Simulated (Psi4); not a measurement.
# CHAuO (SMILES [H][Au]<-[C-]#[O+]) at MP3/def2-SVPD (core potential), part 2 of 2

Psi4 1.11. Earlier steps stand in the parts before.

## Step 3: The doublet cation, same level

The input, chauo_ase.py:

```python
import numpy as np
from ase.calculators.psi4 import Psi4
from ase import Atoms

a = Atoms(['Au', 'C', 'O', 'H'], positions=[
    [-0.191340, 0.186600, -0.826540],
    [-0.149280, 0.119090, 1.061670],
    [0.303560, -0.306400, 2.012850],
    [0.037070, 0.000710, -2.247970],
])
calc = Psi4(atoms=a, method='mp3', basis='def2-SVPD', memory='1600MB', num_threads=1, charge=1, multiplicity=2, label='chauo', reference='uhf')
calc.psi4.set_options({'puream': True, 'e_convergence': 1e-09, 'd_convergence': 1e-08, 'scf_type': 'pk', 'num_frozen_docc': 2, 'maxiter': 200, 'mp_type': 'conv'})
a.calc = calc

print(f'energy: {a.get_potential_energy():.6f} eV')
```

Run with:

```
python chauo_ase.py
```

chauo.dat:

```text
=> Loading Basis Set <=

    Name: DEF2-SVPD
    Role: ORBITAL
    Keyword: BASIS

    !!!  WARNING: ECP capability is in beta. Please check occupations closely.  !!!

         ---------------------------------------------------------
                                   SCF
                              UHF Reference
                        1 Threads,   1525 MiB Core
         ---------------------------------------------------------

  ==> Geometry <==

    Molecular point group: c1
    Full point group: C1

    Geometry (in Angstrom), charge = 1, multiplicity = 2:

       Center              X                  Y                   Z               Mass
    ------------   -----------------  -----------------  -----------------  -----------------
         AU          -0.038283077558     0.039310460186    -0.294915129606   196.966568790000
         C            0.003776922442    -0.028199539814     1.593294870394    12.000000000000
         O            0.456616922442    -0.453689539814     2.544474870394    15.994914619570
         H            0.190126922442    -0.146579539814    -1.716345129606     1.007825032230

  Running in c1 symmetry.

  Rotational constants: A =     10.41967  B =      0.10550  C =      0.10444 [cm^-1]
  Rotational constants: A = 312373.79512  B =   3162.76941  C =   3131.06752 [MHz]
  Nuclear repulsion =   90.657718296986118

  Charge       = 1
  Multiplicity = 2
  Electrons    = 33
  Nalpha       = 17
  Nbeta        = 16

  ==> Algorithm <==

  SCF Algorithm Type is PK.
  DIIS enabled.
  MOM disabled.
  Fractional occupation disabled.
  Guess Type is SAD.
  Energy threshold   = 1.00e-09
  Density threshold  = 1.00e-08
  Integral threshold = 1.00e-12

  ==> Primary Basis <==

  Basis Set: DEF2-SVPD
    Blend: DEF2-SVPD
    Number of shells: 34
    Number of basis functions: 86
    Number of Cartesian functions: 95
    Spherical Harmonics?: true
    Max angular momentum: 3

  Core potential: DEF2-SVPD
    Number of shells: 4
    Number of ECP primitives: 14
    Number of ECP core electrons: 60
    Max angular momentum: 3

  ==> Integral Setup <==

  Using in-core PK algorithm.
   Calculation information:
      Number of atoms:                   4
      Number of AO shells:              34
      Number of primitives:             55
      Number of atomic orbitals:        95
      Number of basis functions:        86

      Integral cutoff                 1.00e-12
      Number of threads:                 1

  Performing in-core PK
  Using 13998822 doubles for integral storage.
  We computed 169048 shell quartets total.
  Whereas there are 177310 unique shell quartets.

  ==> DiskJK: Disk-Based J/K Matrices <==

    J tasked:                  Yes
    K tasked:                  Yes
    wK tasked:                  No
    Memory [MiB]:             1144
    Schwarz Cutoff:          1E-12

  Minimum eigenvalue in the overlap matrix is 3.9654459145E-04.
  Reciprocal condition number of the overlap matrix is 6.5937985199E-05.
    Using symmetric orthogonalization.

  ==> Pre-Iterations <==

  SCF Guess: Superposition of Atomic Densities via on-the-fly atomic UHF (no occupation information).

   -------------------------
    Irrep   Nso     Nmo
   -------------------------
     A         86      86
   -------------------------
    Total      86      86
   -------------------------

  ==> Iterations <==

                        Total Energy        Delta E     RMS |[F,P]|

   @UHF iter SAD:  -247.24479427403548   -2.47245e+02   0.00000e+00
   @UHF iter   1:  -247.57485357932569   -3.30059e-01   4.29486e-03 DIIS/ADIIS
   @UHF iter   2:  -247.61092753416182   -3.60740e-02   3.89580e-03 DIIS/ADIIS
   @UHF iter   3:  -247.65287596650197   -4.19484e-02   5.77212e-04 DIIS/ADIIS
   @UHF iter   4:  -247.65510590292465   -2.22994e-03   2.37873e-04 DIIS/ADIIS
   @UHF iter   5:  -247.65545494370423   -3.49041e-04   7.75331e-05 DIIS
   @UHF iter   6:  -247.65554468545153   -8.97417e-05   3.66432e-05 DIIS
   @UHF iter   7:  -247.65557221188772   -2.75264e-05   2.11504e-05 DIIS
   @UHF iter   8:  -247.65558741415850   -1.52023e-05   1.37288e-05 DIIS
   @UHF iter   9:  -247.65559351348827   -6.09933e-06   8.16550e-06 DIIS
   @UHF iter  10:  -247.65559609410440   -2.58062e-06   4.58853e-06 DIIS
   @UHF iter  11:  -247.65559674613672   -6.52032e-07   3.31587e-06 DIIS
   @UHF iter  12:  -247.65559728348646   -5.37350e-07   2.06724e-06 DIIS
   @UHF iter  13:  -247.65559751821797   -2.34732e-07   1.26389e-06 DIIS
   @UHF iter  14:  -247.65559757712512   -5.89071e-08   9.07221e-07 DIIS
   @UHF iter  15:  -247.65559761314489   -3.60198e-08   5.54992e-07 DIIS
   @UHF iter  16:  -247.65559762248913   -9.34423e-09   3.40986e-07 DIIS
   @UHF iter  17:  -247.65559762631565   -3.82653e-09   2.15202e-07 DIIS
   @UHF iter  18:  -247.65559762790267   -1.58701e-09   1.51747e-07 DIIS
   @UHF iter  19:  -247.65559762874136   -8.38696e-10   1.05873e-07 DIIS
   @UHF iter  20:  -247.65559762937772   -6.36362e-10   7.27465e-08 DIIS
   @UHF iter  21:  -247.65559762965660   -2.78874e-10   3.78179e-08 DIIS
   @UHF iter  22:  -247.65559762971375   -5.71561e-11   2.23604e-08 DIIS
   @UHF iter  23:  -247.65559762973052   -1.67688e-11   1.28919e-08 DIIS
   @UHF iter  24:  -247.65559762973555   -5.03064e-12   8.51038e-09 DIIS
  Energy and wave function converged.

  ==> Post-Iterations <==

   @Spin Contamination Metric:   1.201404785E-02
   @S^2 Expected:                7.500000000E-01
   @S^2 Observed:                7.620140479E-01
   @S   Expected:                5.000000000E-01
   @S   Observed:                5.000000000E-01

    Orbital Energies [Eh]
    ---------------------

    Alpha Occupied:

       1A    -20.920453     2A    -11.638320     3A     -5.074274
       4A     -3.128950     5A     -3.096247     6A     -3.096188
       7A     -1.741882     8A     -1.081904     9A     -0.992752
      10A     -0.899541    11A     -0.894865    12A     -0.824731
      13A     -0.812659    14A     -0.810521    15A     -0.810418
      16A     -0.777207    17A     -0.684291

    Alpha Virtual:

      18A     -0.171115    19A     -0.164868    20A     -0.094065
      21A     -0.049659    22A     -0.046127    23A     -0.016915
      24A      0.006094    25A      0.021120    26A      0.025045
      27A      0.062259    28A      0.100419    29A      0.115903
      30A      0.116180    31A      0.126160    32A      0.143376
      33A      0.167756    34A      0.178379    35A      0.199247
      36A      0.291204    37A      0.323031    38A      0.367589
      39A      0.374290    40A      0.414469    41A      0.416152
      42A      0.454996    43A      0.478170    44A      0.503187
      45A      0.508382    46A      0.517823    47A      0.550876
      48A      0.561566    49A      0.576676    50A      0.622840
      51A      0.702233    52A      0.729406    53A      0.729876
      54A      0.915028    55A      1.011005    56A      1.040871
      57A      1.285600    58A      1.299379    59A      1.423382
      60A      1.442134    61A      1.498529    62A      1.501303
      63A      1.501756    64A      1.528021    65A      1.536256
      66A      1.554198    67A      1.590585    68A      1.598565
      69A      1.779540    70A      1.811017    71A      1.821334
      72A      1.843210    73A      1.843828    74A      1.948174
      75A      2.075475    76A      2.165739    77A      2.471764
      78A      2.622628    79A      2.921407    80A      2.922055
      81A      3.043461    82A      3.341668    83A      3.525208
      84A      3.981463    85A     43.418059    86A    202.693603

    Beta Occupied:

       1A    -20.919817     2A    -11.639783     3A     -5.057177
       4A     -3.099091     5A     -3.085492     6A     -3.085250
       7A     -1.741430     8A     -1.073171     9A     -0.980699
      10A     -0.893006    11A     -0.892747    12A     -0.806229
      13A     -0.805872    14A     -0.787260    15A     -0.787137
      16A     -0.731290

    Beta Virtual:

      17A     -0.294831    18A     -0.153259    19A     -0.146773
      20A     -0.080074    21A     -0.043972    22A     -0.034654
      23A     -0.002502    24A      0.008899    25A      0.024310
      26A      0.028337    27A      0.069048    28A      0.108264
      29A      0.129386    30A      0.130109    31A      0.132755
      32A      0.152370    33A      0.183358    34A      0.191053
      35A      0.211023    36A      0.304999    37A      0.328566
      38A      0.372546    39A      0.382055    40A      0.424591
      41A      0.426347    42A      0.464782    43A      0.504557
      44A      0.510281    45A      0.514989    46A      0.518791
      47A      0.553843    48A      0.569113    49A      0.580453
      50A      0.624270    51A      0.709112    52A      0.738386
      53A      0.741890    54A      0.927145    55A      1.020913
      56A      1.048475    57A      1.292712    58A      1.308164
      59A      1.429834    60A      1.452438    61A      1.509600
      62A      1.523736    63A      1.524165    64A      1.556800
      65A      1.560232    66A      1.560763    67A      1.601763
      68A      1.611667    69A      1.798751    70A      1.814348
      71A      1.832325    72A      1.847056    73A      1.857404
      74A      1.964979    75A      2.088115    76A      2.175589
      77A      2.486396    78A      2.633158    79A      2.923191
      80A      2.923823    81A      3.051798    82A      3.341913
      83A      3.527620    84A      3.982111    85A     43.421075
      86A    202.693815

    Final Occupation by Irrep:
              A
    DOCC [    16 ]
    SOCC [     1 ]
    NA   [    17 ]
    NB   [    16 ]

  @UHF Final Energy:  -247.65559762973555

   => Energetics <=

    Nuclear Repulsion Energy =             90.6577182969861184
    One-Electron Energy =                -562.9559770624915700
    Two-Electron Energy =                 224.6426611357699130
    Total Energy =                       -247.6555976297355528

  UHF NO Occupations:
  HONO-2 :   15  A 1.9997098
  HONO-1 :   16  A 1.9949310
  HONO-0 :   17  A 1.0000000
  LUNO+0 :   18  A 0.0050690
  LUNO+1 :   19  A 0.0002902
  LUNO+2 :   20  A 0.0002041
  LUNO+3 :   21  A 0.0001569

Computation Completed

Properties will be evaluated at   0.000000,   0.000000,   0.000000 [a0]

Properties computed using the SCF density matrix

 Multipole Moments:

 ------------------------------------------------------------------------------------
     Multipole            Electronic (a.u.)      Nuclear  (a.u.)        Total (a.u.)
 ------------------------------------------------------------------------------------

 L = 1.  Multiply by 2.5417464519 to convert [e a0] to [Debye]
 Dipole X            :         -6.0509553            5.9306132           -0.1203421
 Dipole Y            :          6.1491435           -6.0440894            0.1050542
 Dipole Z            :        -42.4358886           42.6999408            0.2640523
 Magnitude           :                                                    0.3086133

 ------------------------------------------------------------------------------------

	total time  =          2 seconds =       0.03 minutes
 MINTS: Wrapper to libmints.

   Calculation information:
      Number of threads:                 1
      Number of atoms:                   4
      Number of AO shells:              34
      Number of SO shells:              34
      Number of primitives:             55
      Number of atomic orbitals:        95
      Number of basis functions:        86

      Number of irreps:                  1
      Integral cutoff                 1.00e-12
      Number of functions per irrep: [  86 ]

 OEINTS: Overlap, kinetic, potential, dipole, and quadrupole integrals
         stored in file 35.

      Computing two-electron integrals...done
      Computed 6519169 non-zero two-electron integrals.
        Stored in file 33.

  Module OCC Options:
  ----------------------------------------------------------------------------
  ACTIVE                        => (empty)
  BASIS_RELATIVISTIC            => (empty)
  BENCH                         => (empty)
  CACHELEVEL                    => (empty)
  CCL_ENERGY                    => (empty)
  CC_MAXITER                    => (empty)
  CC_TYPE                       => (empty)
  CEPA_OS_SCALE                 => (empty)
  CEPA_SOS_SCALE                => (empty)
  CEPA_SS_SCALE                 => (empty)
  CEPA_TYPE                     => (empty)
  CI_TYPE                       => (empty)
  CUBEPROP_BASIS_FUNCTIONS      => (empty)
  CUBEPROP_FILEPATH             => (empty)
  CUBEPROP_ISOCONTOUR_THRESHOLD => (empty)
  CUBEPROP_ORBITALS             => (empty)
  CUBEPROP_TASKS                => (empty)
  CUBIC_BASIS_TOLERANCE         => (empty)
  CUBIC_BLOCK_MAX_POINTS        => (empty)
  CUBIC_GRID_OVERAGE            => (empty)
  CUBIC_GRID_SPACING            => (empty)
  CUTOFF                        => (empty)
  DDX                           => (empty)
  DEBUG                         => (empty)
  DERTYPE                       => (empty)
  DF_BASIS_CC                   => (empty)
  DIE_IF_NOT_CONVERGED          => (empty)
  DIIS_MAX_VECS                 => (empty)
  DIIS_MIN_VECS                 => (empty)
  DKH_ORDER                     => (empty)
  DOCC                          => (empty)
  DO_DIIS                       => (empty)
  DO_LEVEL_SHIFT                => (empty)
  DO_SCS                        => (empty)
  DO_SOS                        => (empty)
  E3_SCALE                      => (empty)
  EA_POLES                      => (empty)
  EKT_EA                        => (empty)
  EKT_IP                        => (empty)
  EP_EA_POLES                   => (empty)
  EP_IP_POLES                   => (empty)
  EP_MAXITER                    => (empty)
  EXTERNAL_POTENTIAL_SYMMETRY   => (empty)
  E_CONVERGENCE                 => 1e-09           !
  FREEZE_CORE                   => (empty)
  FREEZE_CORE_POLICY            => (empty)
  FROZEN_DOCC                   => (empty)
  FROZEN_UOCC                   => (empty)
  INTEGRAL_PACKAGE              => (empty)
  IP_POLES                      => (empty)
  LEVEL_SHIFT                   => (empty)
  LITERAL_CFOUR                 => (empty)
  LS_THC_BASIS_TOLERANCE        => (empty)
  LS_THC_DF                     => (empty)
  LS_THC_PRUNING_SCHEME         => (empty)
  LS_THC_RADIAL_POINTS          => (empty)
  LS_THC_SPHERICAL_POINTS       => (empty)
  LS_THC_S_EPSILON              => (empty)
  LS_THC_WEIGHTS_TOLERANCE      => (empty)
  MAT_NUM_COLUMN_PRINT          => (empty)
  MAX_MOGRAD_CONVERGENCE        => (empty)
  MAX_RADIAL_MOMENT             => (empty)
  MBIS_D_CONVERGENCE            => (empty)
  MBIS_MAXITER                  => (empty)
  MBIS_PRUNING_SCHEME           => (empty)
  MBIS_RADIAL_POINTS            => (empty)
  MBIS_SPHERICAL_POINTS         => (empty)
  MOGRAD_DAMPING                => (empty)
  MOLDEN_WITH_VIRTUAL           => (empty)
  MO_MAXITER                    => (empty)
  MO_READ                       => (empty)
  MO_STEP_MAX                   => (empty)
  MO_WRITE                      => (empty)
  MP2_OS_SCALE                  => (empty)
  MP2_SOS_SCALE                 => (empty)
  MP2_SOS_SCALE2                => (empty)
  MP2_SS_SCALE                  => (empty)
  MP2_TYPE                      => (empty)
  MP_TYPE                       => CONV            !
  NAT_ORBS                      => (empty)
  NUM_FROZEN_DOCC               => 2               !
  NUM_FROZEN_UOCC               => (empty)
  NUM_GPUS                      => (empty)
  OCC_ORBS_PRINT                => (empty)
  OEPROP                        => (empty)
  OPT_METHOD                    => (empty)
  ORBITAL_OPTIMIZER_PACKAGE     => (empty)
  ORB_OPT                       => FALSE           !
  ORB_RESP_SOLVER               => (empty)
  ORTH_TYPE                     => (empty)
  OS_SCALE                      => (empty)
  PARENT_SYMMETRY               => (empty)
  PCG_BETA_TYPE                 => (empty)
  PCG_CONVERGENCE               => (empty)
  PCG_MAXITER                   => (empty)
  PCM                           => (empty)
  PE                            => (empty)
  PRINT                         => (empty)
  PRINT_NOONS                   => (empty)
  PROPERTIES                    => (empty)
  PROPERTIES_ORIGIN             => (empty)
  PUREAM                        => TRUE            !
  QC_MODULE                     => (empty)
  RAS1                          => (empty)
  RAS2                          => (empty)
  RAS3                          => (empty)
  RAS4                          => (empty)
  RELATIVISTIC                  => (empty)
  RELAXED                       => (empty)
  REMP_A                        => (empty)
  RESTRICTED_DOCC               => (empty)
  RESTRICTED_UOCC               => (empty)
  RMS_MOGRAD_CONVERGENCE        => (empty)
  R_CONVERGENCE                 => (empty)
  SCF_TYPE                      => PK              !
  SCREENING                     => (empty)
  SCS_TYPE                      => (empty)
  SOCC                          => (empty)
  SOS_TYPE                      => (empty)
  SPIN_SCALE_TYPE               => NONE            !
  SS_SCALE                      => (empty)
  SYMMETRIZE                    => (empty)
  TPDM_ABCD_TYPE                => (empty)
  WFN                           => (empty)
  WFN_TYPE                      => OMP3            !
  WRITER_FILE_LABEL             => (empty)
  ZORA_BASIS_TOLERANCE          => (empty)
  ZORA_NR_DEBUG                 => (empty)
  ZORA_PRUNING_SCHEME           => (empty)
  ZORA_RADIAL_POINTS            => (empty)
  ZORA_SPHERICAL_POINTS         => (empty)

 ==============================================================================
 ==============================================================================
 ==============================================================================

                             MP3

 ==============================================================================
 ==============================================================================
 ==============================================================================

	MO spaces per irreps...

	IRREP   FC   AOCC  BOCC  AVIR    BVIR  FV
	==========================================
	   A     2    15    14    69     70     0
	==========================================

	Computing MP2 energy using SCF MOs (Canonical MP2)...
	==============================================================================
	Nuclear Repulsion Energy (a.u.)    :    90.65771829698612
	SCF Energy (a.u.)                  :  -247.65559762973555
	REF Energy (a.u.)                  :  -247.65559762973555
	Alpha-Alpha Contribution (a.u.)    :    -0.11238205392319
	Alpha-Beta Contribution (a.u.)     :    -0.46307967749335
	Beta-Beta Contribution (a.u.)      :    -0.10151016415019
	Scaled_SS Correlation Energy (a.u.):    -0.07129740602446
	Scaled_OS Correlation Energy (a.u.):    -0.55569561299202
	SCS-MP2 Total Energy (a.u.)        :  -248.28259064875206
	SOS-MP2 Total Energy (a.u.)        :  -248.25760121047691
	SCSN-MP2 Total Energy (a.u.)       :  -248.03204793354470
	SCS-MP2-VDW Total Energy (a.u.)    :  -248.35528572596371
	SOS-PI-MP2 Total Energy (a.u.)     :  -248.30390917822623
	MP2 Correlation Energy (a.u.)      :    -0.67697189556673
	MP2 Total Energy (a.u.)            :  -248.33256952530229
	==============================================================================

	Computing MP3 energy using SCF MOs (Canonical MP3)...
	==============================================================================
	Nuclear Repulsion Energy (a.u.)    :    90.65771829698612
	SCF Energy (a.u.)                  :  -247.65559762973555
	REF Energy (a.u.)                  :  -247.65559762973555
	Alpha-Alpha Contribution (a.u.)    :    -0.09486286607032
	Alpha-Beta Contribution (a.u.)     :    -0.45436286339497
	Beta-Beta Contribution (a.u.)      :    -0.08536399755444
	MP2.5 Correlation Energy (a.u.)    :    -0.65578081129323
	MP2.5 Total Energy (a.u.)          :  -248.31137844102878
	SCS-MP3 Total Energy (a.u.)        :  -248.27199510661529
	3rd Order Energy (a.u.)            :     0.04238216854702
	MP3 Correlation Energy (a.u.)      :    -0.63458972701973
	MP3 Total Energy (a.u.)            :  -248.29018735675527
	==============================================================================

	total time  =          9 seconds =       0.15 minutes
```

Standard output:

```text
energy: -6756.320134 eV
```

It took 14 s on 1 thread of Intel Xeon Platinum 8375C at 2.90GHz (Ice Lake), shared host; peak memory 0.59 GiB.

## Step 4: What came out

This closing draws on all 2 parts.

At MP3/def2-SVPD (core potential), 2 core orbitals frozen:

| quantity | value |
| --- | --- |
| singlet CHAuO: total energy | -248.65632 Eh |
| singlet CHAuO: HOMO energy (Hartree–Fock orbitals) | -10.05 eV |
| singlet CHAuO: LUMO energy (Hartree–Fock orbitals) | 1.21 eV |
| singlet CHAuO: HOMO–LUMO gap (Hartree–Fock orbitals) | 11.27 eV |
| singlet CHAuO: correlation energy (2 core orbitals frozen) | -671.5 mEh |
| doublet cation: total energy | -248.29019 Eh |
| doublet cation: HOMO energy (Hartree–Fock orbitals) (highest over α and β) | -18.62 eV |
| doublet cation: LUMO energy (Hartree–Fock orbitals) (lowest over α and β) | -8.02 eV |
| doublet cation: correlation energy (2 core orbitals frozen) | -634.6 mEh |
| doublet cation: ⟨S²⟩ of the reference determinant | 0.762 |
| vertical ionisation energy (to the doublet cation) | 9.963 eV |

**Reading.** The vertical ionisation energy comes to 9.96 eV (230 kcal/mol).
